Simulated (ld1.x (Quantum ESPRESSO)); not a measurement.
**Pseudopotential generation for K: TM, BLYP**

Task: generate the file, and judge it by its errors in other configurations, its logarithmic derivatives, its ghosts and its cutoff.

The numbers are computed with ld1.x (Quantum ESPRESSO) 7.5 (BLYP, scalar-relativistic, spin-unpolarised reference atom).

## Step 1: The design

The settings as typed:

- element: potassium (K, Z = 19)
- type: norm-conserving Troullier–Martins (Kleinman–Bylander form)
- frozen core: [Ne] 3s2
- valence charge: 7
- reference configuration: 3p6 4s1 4p0
- partial waves: 4s (bound): rc 3.75 bohr; 3p (bound): rc 1.35 bohr; 3d channel at -0.05 Ry: rc 3.70 bohr
- local potential: the d channel
- core correction: not asked for

The outer shells as boxes (Hund's rule for the drawing; the calculation is spin-unpolarised):

```
[Ne] core
3s [↑↓]
3p [↑↓][↑↓][↑↓]
4s [↑ ]
4p [  ][  ][  ]
```

## Step 2: The generation run

K.in reads:

```
 &input
   title='K', zed=19., rel=1, dft='BLYP', iswitch=3,
   config='[Ar] 3d-2 4s1 4p0',
   nld=3, rlderiv=4.05, eminld=-3.0, emaxld=5.0, deld=0.02
 /
 &inputp
   pseudotype=2, tm=.true., lloc=2,
   nlcc=.false.,
   file_pseudopw='K.UPF', file_wfcaegen='ae.wfc', file_wfcncgen='nc.wfc', file_beta='beta', file_chi='chi'
 /
3
4S  1  0   1.00   0.00  3.75  3.75  0.0
3P  2  1   6.00   0.00  1.35  1.35  0.0
3D  3  2  -2.00  -0.05  3.70  3.70  0.0
 &test
   configts(1)='3p6 4s1 4p0'
 /
```

Started as:

```
$ ld1.x < K.in > K.out
```

Output in K.out (without the banner and most projector matrices):

```text
     Program LD1 v.7.5
     --------------------------- All-electron run ----------------------------

     K
     scalar relativistic calculation

     atomic number is 19.00
     dft =BLYP   lsd =0 sic =0 latt =0  beta=0.20 tr2=1.0E-14
     Exchange-correlation= BLYP
                           (   1   3   1   3   0   0   0)
     mesh =1165 r(mesh) = 100.03909 a.u. xmin = -7.00 dx = 0.01250
     1 Ry =  13.60569312 eV, c = 137.03599908

     n l     nl                  e(Ry)          e(Ha)          e(eV)
     1 0     1S 1( 2.00)      -259.0016      -129.5008     -3523.8963
     2 0     2S 1( 2.00)       -25.9635       -12.9818      -353.2517
     2 1     2P 1( 6.00)       -20.5923       -10.2961      -280.1719
     3 0     3S 1( 2.00)        -2.5765        -1.2883       -35.0557
     3 1     3P 1( 6.00)        -1.3650        -0.6825       -18.5724
     4 0     4S 1( 1.00)        -0.1650        -0.0825        -2.2452
     4 1     4P 1( 0.00)        -0.0507        -0.0254        -0.6901

     final scf error:  2.1E-15 reached in  24 iterations

     Etot =   -1204.622527 Ry,    -602.311263 Ha,  -16389.724428 eV

     Ekin =    1211.928234 Ry,     605.964117 Ha,   16489.123636 eV
     Encl =   -2866.448644 Ry,   -1433.224322 Ha,  -39000.020597 eV
     Eh   =     517.063475 Ry,     258.531738 Ha,    7035.006970 eV
     Exc  =     -67.165592 Ry,     -33.582796 Ha,    -913.834437 eV

     normalization and overlap integrals

     s(1S/1S) =  1.000000  <r> =   0.0810  <r2> =    0.0088  r(max) =   0.0533
     s(2S/2S) =  1.000000  <r> =   0.3879  <r2> =    0.1784  r(max) =   0.3184
     s(2P/2P) =  1.000000  <r> =   0.3506  <r2> =    0.1525  r(max) =   0.2640
     s(3S/3S) =  1.000000  <r> =   1.2684  <r2> =    1.8660  r(max) =   1.0704
     s(3P/3P) =  1.000000  <r> =   1.4379  <r2> =    2.4659  r(max) =   1.1538
     s(4S/4S) =  1.000000  <r> =   4.9241  <r2> =   28.1923  r(max) =   3.9771
     s(4P/4P) =  1.000000  <r> =   7.3980  <r2> =   64.7348  r(max) =   5.8595

     ------------------------ End of All-electron run ------------------------

     --------------------- Generating NC pseudopotential ---------------------

      Generating local pot.: lloc=2, matching radius rcloc =   3.7000

      Wfc   4S  rcut= 3.783  Using Troullier-Martins method

      Wfc   3P  rcut= 1.357  Using Troullier-Martins method

     ------------------- End of pseudopotential generation -------------------

     [... the all-electron block is printed once more ...]


     Computing logarithmic derivative in   4.05249
     Message from routine run_pseudo:
     Warning: convergence not achieved

       Warning: n=3, l=1 expected 1 nodes, found 2
       Setting wfc to zero for this iteration
       (This warning will only be printed once per wavefunction)

     Computing logarithmic derivative in   4.05249
     Computing the partial wave expansion
     R is outside the sphere for l=    0 j= 0.00
     R is outside the sphere for l=    1 j= 0.00
       no projector for channel:   2

     ---------------------- Testing the pseudopotential ----------------------

     K
     scalar relativistic calculation

     atomic number is 19.00   valence charge is  7.00
     dft =BLYP   lsd =0 sic =0 latt =0  beta=0.20 tr2=1.0E-14
     mesh =1165 r(mesh) = 100.03909 xmin = -7.00 dx = 0.01250

     n l     nl             e AE (Ry)        e PS (Ry)    De AE-PS (Ry)
     2 1     3P   1( 6.00)       -1.36505       -1.36506        0.00001
     1 0     4S   1( 1.00)       -0.16502       -0.16502        0.00000
     3 1     4P   1( 0.00)       -0.05072       -0.05072        0.00000

     eps = 9.7E-13  iter =201

     Etot =   -1204.622527 Ry,    -602.311263 Ha,  -16389.724428 eV
     Etotps =   -32.269327 Ry,     -16.134663 Ha,    -439.046554 eV

     Ekin =      16.925039 Ry,       8.462519 Ha,     230.276881 eV
     Encl =     -67.694438 Ry,     -33.847219 Ha,    -921.029745 eV
     Ehrt =      25.574006 Ry,      12.787003 Ha,     347.952078 eV
     Ecxc =      -5.713704 Ry,      -2.856852 Ha,     -77.738903 eV
     Epseu=      -1.360230 Ry,      -0.680115 Ha,     -18.506865 eV

     ---------------------- End of pseudopotential test ----------------------
```

It took 3.7 s on 1 thread, shared host. This counts the later configuration tests of the new file too.

Partial waves on a coarse radial grid (AE all-electron, PS pseudo):

```
r (bohr)    3p AE   3p PS    4s AE   4s PS
   0.188  -0.4306  0.0581   0.0915  0.0113
   0.375  -0.1897  0.2177   0.0719  0.0229
   0.562   0.2748  0.4398  -0.0708  0.0357
   0.750   0.6320  0.6653  -0.1727  0.0500
   0.938   0.8259  0.8262  -0.2025  0.0666
   1.125   0.8874  0.8870  -0.1755  0.0859
   1.312   0.8646  0.8646  -0.1144  0.1086
   1.500   0.7960  0.7960  -0.0370  0.1354
   1.688   0.7075  0.7075   0.0444  0.1664
   1.875   0.6149  0.6149   0.1225  0.2013
   2.062   0.5262  0.5262   0.1939  0.2395
   2.250   0.4449  0.4449   0.2574  0.2801
   2.438   0.3730  0.3730   0.3120  0.3210
   2.625   0.3112  0.3112   0.3577  0.3598
   2.812   0.2584  0.2584   0.3950  0.3947
   3.000   0.2135  0.2135   0.4249  0.4242
   3.188   0.1759  0.1759   0.4478  0.4475
   3.375   0.1446  0.1446   0.4645  0.4644
   3.562   0.1186  0.1186   0.4758  0.4758
   3.750   0.0971  0.0971   0.4825  0.4825
   3.938   0.0793  0.0793   0.4853  0.4853
   4.125   0.0648  0.0648   0.4846  0.4846
   4.312   0.0529  0.0529   0.4810  0.4810
   4.500   0.0431  0.0431   0.4749  0.4749
   4.688   0.0351  0.0351   0.4666  0.4666
   4.875   0.0286  0.0286   0.4566  0.4566
```

## Step 3: Configuration tests

K.test.in reads:

```
 &input
   title='K', zed=19., rel=1, dft='BLYP', iswitch=2,
   config='[Ar] 3d-2 4s1 4p0'
 /
 &test
   file_pseudo='K.UPF', nconf=5,
   configts(1)='3p6 4s1 4p0',
   configts(2)='3p6 4s0 4p0',
   configts(3)='3p6 4s0.5 4p0',
   configts(4)='3p6 4s0 4p1',
   configts(5)='3p5 4s1 4p0'
 /
```

Started as:

```
$ ld1.x < K.test.in > K.test.out
```

K.test.out, the pseudopotential blocks, each with the warnings that came before it:

```text
     Warning: convergence not achieved
     Warning: n=3, l=1 expected 1 nodes, found 2
     ---------------------- Testing the pseudopotential ----------------------

     K
     scalar relativistic calculation

     atomic number is 19.00   valence charge is  7.00
     dft =BLYP   lsd =0 sic =0 latt =0  beta=0.20 tr2=1.0E-14
     mesh =1165 r(mesh) = 100.03909 xmin = -7.00 dx = 0.01250

     n l     nl             e AE (Ry)        e PS (Ry)    De AE-PS (Ry)
     2 1     3P   1( 6.00)       -1.36505       -1.36506        0.00001
     1 0     4S   1( 1.00)       -0.16502       -0.16502        0.00000
     3 1     4P   1( 0.00)       -0.05072       -0.05072        0.00000

     eps = 6.5E-13  iter =201

     Etot =   -1204.622527 Ry,    -602.311263 Ha,  -16389.724429 eV
     Etotps =   -32.269327 Ry,     -16.134663 Ha,    -439.046554 eV

     Ekin =      16.925039 Ry,       8.462519 Ha,     230.276881 eV
     Encl =     -67.694438 Ry,     -33.847219 Ha,    -921.029745 eV
     Ehrt =      25.574006 Ry,      12.787003 Ha,     347.952078 eV
     Ecxc =      -5.713704 Ry,      -2.856852 Ha,     -77.738903 eV
     Epseu=      -1.360230 Ry,      -0.680115 Ha,     -18.506865 eV

     ---------------------- End of pseudopotential test ----------------------

     ---------------------- Testing the pseudopotential ----------------------

     K
     scalar relativistic calculation

     atomic number is 19.00   valence charge is  7.00
     dft =BLYP   lsd =0 sic =0 latt =0  beta=0.20 tr2=1.0E-14
     mesh =1165 r(mesh) = 100.03909 xmin = -7.00 dx = 0.01250

     n l     nl             e AE (Ry)        e PS (Ry)    De AE-PS (Ry)
     2 1     3P   1( 6.00)       -1.81847       -1.81100       -0.00747  !
     1 0     4S   1( 0.00)       -0.47675       -0.47461       -0.00213
     3 1     4P   1( 0.00)       -0.29445       -0.29445        0.00000

     eps = 8.2E-15  iter = 22

     Etot =   -1204.302113 Ry,    -602.151056 Ha,  -16385.364976 eV
     Etotps =   -31.949527 Ry,     -15.974763 Ha,    -434.695458 eV
     dEtot_ae =       0.320414 Ry
     dEtot_ps =       0.319800 Ry,   Delta E=       0.000614 Ry

     Ekin =      16.963067 Ry,       8.481533 Ha,     230.794280 eV
     Encl =     -64.570700 Ry,     -32.285350 Ha,    -878.529136 eV
     Ehrt =      22.691202 Ry,      11.345601 Ha,     308.729528 eV
     Ecxc =      -5.508870 Ry,      -2.754435 Ha,     -74.951992 eV
     Epseu=      -1.524225 Ry,      -0.762113 Ha,     -20.738138 eV

     ---------------------- End of pseudopotential test ----------------------

     Warning: convergence not achieved
     ---------------------- Testing the pseudopotential ----------------------

     K
     scalar relativistic calculation

     atomic number is 19.00   valence charge is  7.00
     dft =BLYP   lsd =0 sic =0 latt =0  beta=0.20 tr2=1.0E-14
     mesh =1165 r(mesh) = 100.03909 xmin = -7.00 dx = 0.01250

     n l     nl             e AE (Ry)        e PS (Ry)    De AE-PS (Ry)
     2 1     3P   1( 6.00)       -1.57545       -1.57317       -0.00228
     1 0     4S   1( 0.50)       -0.31874       -0.31831       -0.00042
     3 1     4P   1( 0.00)       -0.17477       -0.17477        0.00000

     eps = 3.5E-13  iter =201

     Etot =   -1204.502310 Ry,    -602.251155 Ha,  -16388.088795 eV
     Etotps =   -32.149185 Ry,     -16.074593 Ha,    -437.411951 eV
     dEtot_ae =       0.120217 Ry
     dEtot_ps =       0.120141 Ry,   Delta E=       0.000076 Ry

     Ekin =      16.937590 Ry,       8.468795 Ha,     230.447653 eV
     Encl =     -66.237288 Ry,     -33.118644 Ha,    -901.204217 eV
     Ehrt =      24.184085 Ry,      12.092043 Ha,     329.041245 eV
     Ecxc =      -5.613036 Ry,      -2.806518 Ha,     -76.369248 eV
     Epseu=      -1.420537 Ry,      -0.710268 Ha,     -19.327385 eV

     ---------------------- End of pseudopotential test ----------------------

     BEWARE! Errors in PS-KS equations
     Warning: n=1, l=0 expected 0 nodes, found 1
     Warning: n=2, l=1 expected 0 nodes, found 1
     ---------------------- Testing the pseudopotential ----------------------

     K
     scalar relativistic calculation

     atomic number is 19.00   valence charge is  7.00
     dft =BLYP   lsd =0 sic =0 latt =0  beta=0.20 tr2=1.0E-14
     mesh =1165 r(mesh) = 100.03909 xmin = -7.00 dx = 0.01250

     n l     nl             e AE (Ry)        e PS (Ry)    De AE-PS (Ry)
     2 1     3P   1( 6.00)       -1.47310       -1.81100        0.33790  !
     1 0     4S   1( 0.00)       -0.21861       -0.21861        0.00000
     3 1     4P   1( 1.00)       -0.09096       -0.09096        0.00000

     eps = 7.0E-15  iter = 27

     Etot =   -1204.501385 Ry,    -602.250693 Ha,  -16388.076217 eV
     Etotps =   -32.040489 Ry,     -16.020245 Ha,    -435.933066 eV
     dEtot_ae =       0.121141 Ry
     dEtot_ps =       0.228837 Ry,   Delta E=      -0.107696 Ry

     Ekin =      16.872104 Ry,       8.436052 Ha,     229.556672 eV
     Encl =     -64.570701 Ry,     -32.285350 Ha,    -878.529136 eV
     Ehrt =      22.691202 Ry,      11.345601 Ha,     308.729528 eV
     Ecxc =      -5.508870 Ry,      -2.754435 Ha,     -74.951992 eV
     Epseu=      -1.524225 Ry,      -0.762113 Ha,     -20.738138 eV

     ---------------------- End of pseudopotential test ----------------------

     BEWARE! Errors in PS-KS equations
     ---------------------- Testing the pseudopotential ----------------------

     K
     scalar relativistic calculation

     atomic number is 19.00   valence charge is  7.00
     dft =BLYP   lsd =0 sic =0 latt =0  beta=0.20 tr2=1.0E-14
     mesh =1165 r(mesh) = 100.03909 xmin = -7.00 dx = 0.01250

     n l     nl             e AE (Ry)        e PS (Ry)    De AE-PS (Ry)
     2 1     3P   1( 5.00)       -2.29354       -2.78010        0.48656  !
     1 0     4S   1( 1.00)       -0.63214       -0.63214        0.00000
     3 1     4P   1( 0.00)       -0.42065       -0.42065        0.00000

     eps = 2.9E-15  iter = 41

     Etot =   -1202.806444 Ry,    -601.403222 Ha,  -16365.015366 eV
     Etotps =   -30.294493 Ry,     -15.147246 Ha,    -412.177572 eV
     dEtot_ae =       1.816083 Ry
     dEtot_ps =       1.974834 Ry,   Delta E=      -0.158751 Ry

     Ekin =      16.004957 Ry,       8.002479 Ha,     217.758533 eV
     Encl =     -56.442372 Ry,     -28.221186 Ha,    -767.937595 eV
     Ehrt =      17.137812 Ry,       8.568906 Ha,     233.171812 eV
     Ecxc =      -4.737903 Ry,      -2.368952 Ha,     -64.462459 eV
     Epseu=      -2.256986 Ry,      -1.128493 Ha,     -30.707863 eV

     ---------------------- End of pseudopotential test ----------------------
```

2 tests gave no usable energy difference (3p6 4s0 4p1; 3p5 4s1 4p0).

Excitation and ionisation energies from 3p6 4s1 4p0, with the error of the potential. A star marks tests that logged a warning. The frozen-core shift comes from a second all-electron run, not shown, with the core orbitals held at their reference shape; it is that run's ΔE less the relaxed one.

```tsv
valence configuration	charge	ΔE all-electron (eV)	error AE − PS (meV)	frozen-core shift (meV)
3p6 4s0 4p0	+1	4.359	+8.4	+0.7
3p6 4s0.5 4p0 *	+0.5	1.636	+1.0	+0.1
```

## Step 4: Logarithmic derivatives

Taken from the files of the generation run. The phase is arctan(r·u′/u) with u = r·R, unwrapped, with energies in Ry. A pole is an energy at which the radial function vanishes at the test radius. The pseudo phase is shifted by a multiple of π to meet the all-electron one at the reference energy. Levels narrower than the energy grid can be missing from the poles. n/a: a narrow level or a reset projector energy made the automatic matching unsafe. The last column is the largest difference on the grid between −1 and +1 Ry.

```tsv
channel	radius (bohr)	reference (Ry)	poles AE	poles PS	window around the reference with phases within 0.05 rad (Ry)	largest difference near zero (rad)
s	4.05	-0.17	0.68, 4.09	0.69, 3.67	n/a	n/a
p	4.05	-1.37	-1.35, 1.19, 4.64	-1.35, -0.24, 2.77	below -0.7	2.617
d	4.05	-0.05	0.35, 2.14	0.41, 2.96	below 0.1	0.330
```

Phases (rad) along the scan:

```
E (Ry)    s AE    s PS    d AE    d PS
 -3.00   1.418   1.419   1.430   1.430
 -2.52  -1.727   1.403   1.417   1.418
 -2.04  -1.760   1.380   1.401   1.401
 -1.56  -1.796   1.344   1.377   1.378
 -1.08  -1.862   1.276   1.340   1.342
 -0.60  -2.042  -2.038   1.267   1.270
 -0.12  -3.450  -3.450   0.976   0.977
  0.36  -4.576  -4.574  -1.582  -1.512
  0.84  -4.757  -4.754  -2.198  -1.868
  1.32  -4.881  -4.876  -4.303  -2.801
  1.80  -5.131  -5.126  -4.628  -4.354
  2.28  -6.810  -6.927  -4.741  -4.593
  2.76  -7.610  -7.652  -4.841  -4.685
  3.24  -7.753  -7.788  -5.069  -4.747
  3.72  -7.819  -7.861  -7.015  -4.813
  4.20  -7.863  -7.932  -7.662  -4.929
  4.68  -7.904  -8.077  -7.777  -5.508
```

## Step 5: Cutoff and ghost test in a Bessel basis

A separate test, outside the generator: the pseudo-atom's Hamiltonian at the reference potential is diagonalised in spherical Bessel functions j_l(qr) that vanish at 20 bohr, with q² up to the cutoff.

All-electron valence levels (Ry): 4s -0.1650, 3p -1.3651, 4p -0.0507. The lowest levels of each channel (Ry) by cutoff; the last column sums, over occupied levels, occupation times the distance from the level at 400 Ry. A positive value at high cutoff is not a bound level.

```
cutoff (Ry)     s #1     s #2     p #1     p #2     p #3    d #1    f #1  Σ f·Δε (mRy)
          8  -0.7205  -0.1651  -1.2621  -0.0371   0.0600  0.0200  0.0832         617.6
         12  -0.8330  -0.1651  -1.3219  -0.0484   0.0495  0.0181  0.0832         258.7
         18  -0.8356  -0.1652  -1.3543  -0.2002  -0.0030  0.0179  0.0832          64.3
         25  -0.8358  -0.1652  -1.3615  -0.3100  -0.0123  0.0179  0.0832          21.2
         40  -0.8359  -0.1652  -1.3629  -0.3243  -0.0131  0.0179  0.0832          12.7
         45  -0.8359  -0.1652  -1.3639  -0.3353  -0.0137  0.0179  0.0832           6.7
         50  -0.8359  -0.1652  -1.3644  -0.3406  -0.0139  0.0179  0.0832           3.7
         60  -0.8359  -0.1652  -1.3649  -0.3456  -0.0141  0.0179  0.0832           1.0
         80  -0.8359  -0.1652  -1.3650  -0.3464  -0.0142  0.0179  0.0832           0.5
        400  -0.8359  -0.1652  -1.3651  -0.3472  -0.0142  0.0179  0.0832           0.0
```

The sum stays within 10 mRy from 45 Ry and within 1 mRy from 60 Ry. The sum leaves out empty levels, which can need more. Ghost test: ghost states, bound below the all-electron valence or empty levels of the same l: s at -11.4 eV, p at -4.7 eV.

## Step 6: Outcome

```
                                                quantity                                         value
               cutoffs for 10 and 1 mRy, occupied levels                               45 Ry and 60 Ry
                                            bound ghosts                 s at -11.37 eV, p at -4.72 eV
                            largest test error (AE − PS)  +8.4 meV, for 3p6 4s0 4p0 (2 tests unsolved)
largest phase difference near zero energy, channels read                                     2.617 rad
```

What this shows: It has a bound ghost (s, p), a state that the atom doesn't have, and that rules the file out. By total energies transferability is good where solved: the largest error is 8.4 meV on 4.4 eV, for 3p6 4s0 4p0. Atomic tests can pass in spite of a ghost, since they solve only for the levels asked. Freezing the core alone would shift it much less, so the error comes from the pseudisation. Of the tests 2 gave no usable energy difference, which is a warning in itself. It counts as of middling hardness, with 45 Ry needed at the looser tolerance. The slowest occupied level is 3p: taken alone it needs 50 Ry to come within 1 mRy, against 8 Ry for 4s. Of the channels read, p scatters worst near zero energy, by up to 2.62 rad. The pseudo curves have a pole with no partner nearby in the atom's: p at -0.24 Ry. These are tests on the free atom; a crystal test is still owed.
